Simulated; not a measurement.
# Exchange and kinetic functionals tested on atomic densities: Sb³⁺, Si⁴⁺, Rh⁴⁺, Ne³⁺, Np⁹¹⁺, Rg

Aim: take each self-consistent density and evaluate many functionals on it, against the exact exchange and kinetic energies of the same orbitals. Every spin shell is full or empty, so the densities are truly spherical.

Program: a radial shooting solver on a logarithmic mesh, Libxc functionals. Level of theory: non-relativistic Kohn-Sham, exchange-only B88, spin-polarised, spherical densities, point nucleus; open shells are filled with parallel spins first. These are calculated values, not measurements, unless marked.

## Step 1: The system

| Quantity | Value |
| --- | --- |
| species | Sb³⁺ ([Kr] 4d10 5s2), Si⁴⁺ ([Ne]), Rh⁴⁺ ([Kr] 4d5), Ne³⁺ ([He] 2s2 2p3), Np⁹¹⁺ ([He]), Rg ([Rn] 5f14 6d10 7s1) |

In the logs a row gives level, spin channel, occupation and eigenvalue; Etot, Ekin, Encl (electron-nucleus), Eh (Hartree) and Exc are energies, all in hartree; err is the last residual, it the number of iterations.

## Step 2: Sb³⁺, [Kr] 4d10 5s2

The run's settings:

```text
Z 51
configuration [Kr] 4d10 5s2
relativity non-relativistic
functional b88,
spin polarised
nucleus point
```

Output:

```text
1s      1   1.0000       -1073.21255450
2s      1   1.0000        -160.36769327
2p      1   3.0000        -150.33654313
3s      1   1.0000         -32.16612402
3p      1   3.0000         -28.00048454
3d      1   5.0000         -20.26395504
4s      1   1.0000          -6.08291194
4p      1   3.0000          -4.67256449
4d      1   5.0000          -2.31109006
5s      1   1.0000          -1.34541727
1s      2   1.0000       -1073.21255450
2s      2   1.0000        -160.36769327
2p      2   3.0000        -150.33654313
3s      2   1.0000         -32.16612402
3p      2   3.0000         -28.00048454
3d      2   5.0000         -20.26395504
4s      2   1.0000          -6.08291194
4p      2   3.0000          -4.67256449
4d      2   5.0000          -2.31109006
5s      2   1.0000          -1.34541727
Etot -6311.716509489613
Ekin 6311.716509206568
Encl -14951.79734019341
Eh 2491.3310672490556
Exc -162.966745751825
err 2.089183282061128e-09
it 14
```

5s is the highest filled level (-36.611 eV). Exact exchange of these orbitals: -162.915 hartree.

Radial moments (bohr):

```tsv
level	occupation	energy (eV)	<r>	outermost maximum (interpolated)	90 % within	nodes
2p	6	-4090.9	0.1097	0.0855	0.178	0
3s	2	-875.28	0.3440	0.313	0.505	2
3p	6	-761.93	0.3348	0.299	0.502	1
3d	10	-551.41	0.3056	0.245	0.480	0
4s	2	-165.52	0.8206	0.749	1.19	3
4p	6	-127.15	0.8644	0.774	1.27	2
4d	10	-62.888	1.014	0.842	1.56	1
5s	2	-36.611	2.101	1.88	3.02	4
```

The radial density on a logarithmic grid:

```tsv
r (bohr)	4πr²ρ (e/bohr)
0.000984	1.028
0.00150	2.277
0.00228	4.834
0.00348	9.985
0.00528	19.11
0.00807	33.63
0.0122	50.84
0.0187	63.07
0.0283	61.33
0.0433	56.29
0.0656	71.38
0.100	82.32
0.152	61.99
0.232	67.29
0.352	51.94
0.538	21.46
0.815	24.75
1.25	10.67
1.89	2.643
2.89	0.5323
4.37	0.02433
```

## Step 3: Si⁴⁺, [Ne]

The run's settings:

```text
Z 14
configuration [Ne]
relativity non-relativistic
functional b88,
spin polarised
nucleus point
```

Output:

```text
1s      1   1.0000         -67.47863843
2s      1   1.0000          -6.98965938
2p      1   3.0000          -5.41081628
1s      2   1.0000         -67.47863843
2s      2   1.0000          -6.98965938
2p      2   3.0000          -5.41081628
Etot -285.15765790502417
Ekin 285.15765790292824
Encl -660.4329002526381
Eh 109.27051598973651
Exc -19.152931545050823
err 9.048013072789572e-11
it 14
```

The top filled level is 2p, -147.24 eV. Exact exchange of these orbitals: -19.1681 hartree.

## Step 4: Rh⁴⁺, [Kr] 4d5

The run's settings:

```text
Z 45
configuration [Kr] 4d5
relativity non-relativistic
functional b88,
spin polarised
nucleus point
```

Output:

```text
1s      1   1.0000        -824.25787111
2s      1   1.0000        -118.92008417
2p      1   3.0000        -110.39953232
3s      1   1.0000         -22.74910528
3p      1   3.0000         -19.37866345
3d      1   5.0000         -13.16869226
4s      1   1.0000          -4.77490586
4p      1   3.0000          -3.73203077
4d      1   5.0000          -2.05295457
1s      2   1.0000        -824.25820050
2s      2   1.0000        -118.88200078
2p      2   3.0000        -110.37154894
3s      2   1.0000         -22.72940649
3p      2   3.0000         -19.35588563
3d      2   5.0000         -13.13395547
4s      2   1.0000          -4.59463681
4p      2   3.0000          -3.54688484
4d      2   0.0000          -1.86712784
Etot -4682.33375381361
Ekin 4682.333753639183
Encl -11071.428363508814
Eh 1839.3360255491507
Exc -132.57516949312952
err 3.610673035612395e-09
it 14
```

Highest occupied level: 4d up at -55.864 eV. Exact exchange of these orbitals: -132.591 hartree.

## Step 5: Ne³⁺, [He] 2s2 2p3

The run's settings:

```text
Z 10
configuration [He] 2s2 2p3
relativity non-relativistic
functional b88,
spin polarised
nucleus point
```

Output:

```text
1s      1   1.0000         -33.57527272
2s      1   1.0000          -3.86798565
2p      1   3.0000          -3.05074013
1s      2   1.0000         -33.43356568
2s      2   1.0000          -3.52369021
2p      2   0.0000          -2.68235145
Etot -124.08300559139823
Ekin 124.08300559539053
Encl -281.18336016289504
Eh 43.475820051413635
Exc -10.458471075307369
err 1.1577515968105284e-09
it 13
```

2p up is the highest filled level (-83.015 eV). Exact exchange of these orbitals: -10.4800 hartree.

## Step 6: Np⁹¹⁺, [He]

The run's settings:

```text
Z 93
configuration [He]
relativity non-relativistic
functional b88,
spin polarised
nucleus point
```

Output:

```text
1s      1   1.0000       -4245.02632089
1s      2   1.0000       -4245.02632089
Etot -8590.486140664554
Ekin 8590.48613764782
Encl -17239.36448866957
Eh 115.7870458309672
Exc -57.39483547377237
err 1.3199194436905963e-11
it 13
```

The top filled level is 1s, -115513 eV. Exact exchange of these orbitals: -57.8935 hartree.

## Step 7: Rg, [Rn] 5f14 6d10 7s1

The run's settings:

```text
Z 111
configuration [Rn] 5f14 6d10 7s1
relativity non-relativistic
functional b88,
spin polarised
nucleus point
```

Output:

```text
1s      1   1.0000       -5451.98054824
2s      1   1.0000        -982.34552172
2p      1   3.0000        -956.32020533
3s      1   1.0000        -263.60630184
3p      1   3.0000        -250.32799319
3d      1   5.0000        -225.48718404
4s      1   1.0000         -73.70299503
4p      1   3.0000         -67.16942412
4d      1   5.0000         -54.87995513
4f      1   7.0000         -37.55972697
5s      1   1.0000         -17.61646090
5p      1   3.0000         -14.76930894
5d      1   5.0000          -9.59767119
5f      1   7.0000          -3.00719219
6s      1   1.0000          -2.58932858
6p      1   3.0000          -1.66982112
6d      1   5.0000          -0.28277844
7s      1   1.0000          -0.13120707
1s      2   1.0000       -5451.98035347
2s      2   1.0000        -982.34560954
2p      2   3.0000        -956.32024877
3s      2   1.0000        -263.60627323
3p      2   3.0000        -250.32795589
3d      2   5.0000        -225.48720176
4s      2   1.0000         -73.70292791
4p      2   3.0000         -67.16936555
4d      2   5.0000         -54.87993162
4f      2   7.0000         -37.55971280
5s      2   1.0000         -17.61638918
5p      2   3.0000         -14.76921700
5d      2   5.0000          -9.59754331
5f      2   7.0000          -3.00707927
6s      2   1.0000          -2.59001613
6p      2   3.0000          -1.66999192
6d      2   5.0000          -0.27557598
7s      2   0.0000          -0.09559181
Etot -40076.417946434536
Ekin 40076.41793947999
Encl -95030.64154929746
Eh 15464.78970686307
Exc -586.9840434801297
err 7.402648830137956e-09
it 14
```

Highest occupied level: 7s up at -3.570 eV. Exact exchange of these orbitals: -586.847 hartree.

## Step 8: Results

```tsv
error in magnitude (%)	Sb³⁺	Si⁴⁺	Rh⁴⁺	Ne³⁺	Np⁹¹⁺	Rg
exchange, LDA	-4.82	-8.58	-5.15	-10.15	-14.22	-3.29
exchange, B88	+0.03	-0.08	-0.01	-0.21	-0.86	+0.02
exchange, PBEsol	-2.25	-3.77	-2.41	-4.38	-6.32	-1.59
exchange, PW91	-0.00	-0.29	-0.06	-0.51	-1.78	+0.01
exchange, PW86	-0.19	+0.41	-0.18	+0.42	-0.34	-0.52
exchange, OPTX	+1.26	-0.02	+1.08	-0.08	-0.60	+2.24
exchange, G96	+0.36	+0.06	+0.30	-0.11	-0.40	+0.45
exchange, APBE	+0.31	+0.47	+0.29	+0.42	-0.55	+0.16
exchange, revTPSS	-0.91	-0.40	-0.93	-0.23	+0.01	-0.90
kinetic, Thomas-Fermi	-5.26	-7.51	-5.46	-8.63	-8.25	-4.14
kinetic, TF + vW	+36.04	+56.70	+37.64	+66.94	+91.75	+27.55
kinetic, TF + vW/9	-0.67	-0.37	-0.67	-0.23	+2.86	-0.62
kinetic, LC94	+0.07	+0.25	+0.08	+0.12	+2.34	+0.04
kinetic, Perdew 92	-0.66	-0.36	-0.66	-0.22	+2.88	-0.61
kinetic, Thakkar	-0.58	+0.09	-0.52	+0.12	+2.53	-0.86
kinetic, LKT	+19.05	+33.10	+20.04	+41.33	+62.76	+14.08
kinetic, PG1	+14.97	+27.07	+15.78	+34.77	+55.45	+10.94
kinetic, Ernzerhof	-0.40	+0.45	-0.37	+1.10	+6.83	-0.45
```

**Reading.** Negative means that the magnitude is too small. For exchange the mean absolute error is least for B88 (0.20 %) and largest for LDA (7.70 %). Among the orbital-free kinetic functionals LC94 (0.49 %) does best and TF + vW (52.77 %) worst. The functionals are evaluated on one density each, not self-consistently.

Timing: 6 timed runs behind this took 0.09 to 0.45 s of wall time each (median 0.17 s), on one thread (processor not recorded).
